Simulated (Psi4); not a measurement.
# CH3Cl2Pb− (SMILES [CH3][Pb-]([Cl])[Cl]) at CISD/LANL2DZ (density fitting, core potential, Cartesian functions, calc s squared yes)

What is the energy difference between two shapes of CH3Cl2Pb− at CISD/LANL2DZ (density fitting, core potential, Cartesian functions, calc s squared yes)? 

Program for the calculation: Psi4 1.11.

6 further runs of the same task are left out: 3 that didn't finish, 3 set aside as unsound or not needed.

## 1. The system as given

The species is CH3Cl2Pb− (7 atoms), meant as a singlet with charge -1. As SMILES, `[CH3][Pb-]([Cl])[Cl]`. Geometry: a GFN2-xTB relaxation, a rough one for these elements and not checked as a minimum.

Bond lengths: C1–Pb2 2.401 Å, Pb2–Cl3 2.608 Å, Pb2–Cl4 2.609 Å, C1–H5 1.091 Å, C1–H6 1.085 Å, C1–H7 1.085 Å. Angles: C1–Pb2–Cl3 96.4°, C1–Pb2–Cl4 96.3°, Cl3–Pb2–Cl4 107.3°, Pb2–C1–H5 109.8°, Pb2–C1–H6 112.2°, Pb2–C1–H7 112.6°, H5–C1–H6 107.4°, H5–C1–H7 107.3°, H6–C1–H7 107.3°.

## 2. The energy at CISD/LANL2DZ (density fitting, core potential, Cartesian functions, calc s squared yes)

job.inp reads:

```
memory 1600 MB

molecule m {
  -1 1
  C
  Pb 1 2.401028
  Cl 2 2.608336 1 96.39054
  Cl 2 2.608537 1 96.31221 3 -108.27755
  H 1 1.090608 2 109.78694 3 -117.95111
  H 1 1.085225 5 107.41968 2 122.24752
  H 1 1.08465 6 107.30157 5 -115.11486
  units angstrom
  symmetry c1
  no_reorient
  no_com
}

set scf_type df
set num_frozen_docc 0
set num_roots 3
set calc_s_squared true

energy('cisd/LANL2DZ')
```

Launch:

```sh
psi4 job.inp job.out -n 1
```

job.out:

```text
[...]
    !!!  WARNING: ECP capability is in beta. Please check occupations closely.  !!!
[...]
  Running in c1 symmetry.
[...]
  Nuclear repulsion =   51.968909457828659
[...]
  Multiplicity = 1
[...]
  Nalpha       = 14
  Nbeta        = 14
[...]
    Number of basis functions: 39
[...]
   @DF-RHF iter   1:   -72.33355354448365   -3.79617e+00   1.35077e-02 DIIS/ADIIS
[...]
   @DF-RHF iter  11:   -72.52605964682964   -1.08002e-12   4.40844e-09 DIIS
[...]
    Orbital Energies [Eh]
    ---------------------
    Doubly Occupied:
       1A    -11.050804     2A     -0.834145     3A     -0.825196
       4A     -0.765842     5A     -0.453293     6A     -0.390454
       7A     -0.387976     8A     -0.273803     9A     -0.261532
      10A     -0.253929    11A     -0.244239    12A     -0.239529
      13A     -0.225664    14A     -0.149760
[...]
  @DF-RHF Final Energy:   -72.52605964682964
   => Energetics <=
    Nuclear Repulsion Energy =             51.9689094578286586
    One-Electron Energy =                -216.2776025282904016
    Two-Electron Energy =                  91.7826334236321060
    Total Energy =                        -72.5260596468296370
[...]
 Multipole Moments:
 ------------------------------------------------------------------------------------
     Multipole            Electronic (a.u.)      Nuclear  (a.u.)        Total (a.u.)
 ------------------------------------------------------------------------------------
 L = 1.  Multiply by 2.5417464519 to convert [e a0] to [Debye]
 Dipole X            :         19.5222134          -17.5131280            2.0090854
 Dipole Y            :         14.1115443          -12.6589120            1.4526323
 Dipole Z            :         32.4920077          -32.4828316            0.0091761
 Magnitude           :                                                    2.4792436
[...]
      * SCS-MP2 total energy:                  -72.719374854868
[...]
      * MP2 total energy:                      -72.713803607560
[...]
      * CISD total energy:                     -72.723846368529
[...]
```

Wall time 2.2 s (1 thread of Intel Xeon 6975P-C (Granite Rapids), shared host); peak memory 0.22 GiB.

## 3. The distorted shape at the same level

ch3cl2pb.inp reads:

```
memory 1600 mb

molecule {
  -1 1
  C     -0.950907     0.063141    -0.026618
  Pb     1.241159     0.082962    -0.960282
  Cl     1.983467    -2.177588     0.285133
  Cl     2.021796     2.110738     0.293887
  H     -1.867398    -0.146859    -0.819540
  H     -1.221212     0.916007     0.519095
  H     -1.159707    -0.833834     0.718944
  symmetry c1
  no_reorient
  no_com
}

set {
  basis LANL2DZ
  scf_type df
  num_frozen_docc 0
  num_roots 3
  calc_s_squared true
}

result, w = energy("cisd", return_wfn=True)
print_variables()
```

Launch:

```sh
psi4 -i ch3cl2pb.inp -o ch3cl2pb.out -n 1
```

ch3cl2pb.out:

```text
[...]
    !!!  WARNING: ECP capability is in beta. Please check occupations closely.  !!!
[...]
  Running in c1 symmetry.
[...]
  Nuclear repulsion =   51.626750033407802
[...]
  Multiplicity = 1
[...]
  Nalpha       = 14
  Nbeta        = 14
[...]
    Number of basis functions: 39
[...]
   @DF-RHF iter   1:   -72.32248339764928   -3.92557e+00   1.32267e-02 ADIIS/DIIS
[...]
   @DF-RHF iter  11:   -72.50563342655256   -5.04485e-12   5.40839e-09 DIIS
[...]
    Orbital Energies [Eh]
    ---------------------
    Doubly Occupied:
       1A    -11.069309     2A     -0.850859     3A     -0.816138
       4A     -0.747377     5A     -0.458534     6A     -0.384583
       7A     -0.338858     8A     -0.280448     9A     -0.271652
      10A     -0.264151    11A     -0.241113    12A     -0.235457
      13A     -0.225840    14A     -0.156107
[...]
  @DF-RHF Final Energy:   -72.50563342655256
   => Energetics <=
    Nuclear Repulsion Energy =             51.6267500334078022
    One-Electron Energy =                -215.5839141906277803
    Two-Electron Energy =                  91.4515307306674146
    Total Energy =                        -72.5056334265525635
[...]
 Multipole Moments:
 ------------------------------------------------------------------------------------
     Multipole            Electronic (a.u.)      Nuclear  (a.u.)        Total (a.u.)
 ------------------------------------------------------------------------------------
 L = 1.  Multiply by 2.5417464519 to convert [e a0] to [Debye]
 Dipole X            :        -46.6838330           43.5538748           -3.1299582
 Dipole Y            :          0.0758881            0.3364809            0.4123689
 Dipole Z            :         -1.8962579            0.8896887           -1.0065691
 Magnitude           :                                                    3.3135883
[...]
      * SCS-MP2 total energy:                  -72.703718081345
[...]
      * MP2 total energy:                      -72.697932670096
[...]
      * CISD total energy:                     -72.707670632066
[...]
```

Run time: 2.2 s. Hardware: 1 thread of Intel Xeon 6975P-C (Granite Rapids), shared host; peak memory 0.22 GiB.

## 4. What came out

At CISD/LANL2DZ (density fitting, core potential, Cartesian functions, calc s squared yes):

| quantity | value |
| --- | --- |
| first shape: total energy | -72.72385 Eh |
| first shape: HOMO energy (Hartree–Fock orbitals) | -4.08 eV |
| first shape: LUMO energy (Hartree–Fock orbitals) | 6.19 eV |
| first shape: HOMO–LUMO gap (to an unbound level, set by the basis) | 10.27 eV |
| first shape: correlation energy | -197.8 mEh |
| distorted shape: total energy | -72.70767 Eh |
| distorted shape: HOMO energy (Hartree–Fock orbitals) | -4.25 eV |
| distorted shape: LUMO energy (Hartree–Fock orbitals) | 6.03 eV |
| distorted shape: HOMO–LUMO gap (to an unbound level, set by the basis) | 10.28 eV |
| distorted shape: correlation energy | -202.0 mEh |
| energy change with the atoms displaced | 0.440 eV |

**Reading.** With the atoms displaced the energy rises by 0.44 eV (42.5 kJ/mol). The first shape isn't relaxed at this level, so the change isn't measured from a minimum.
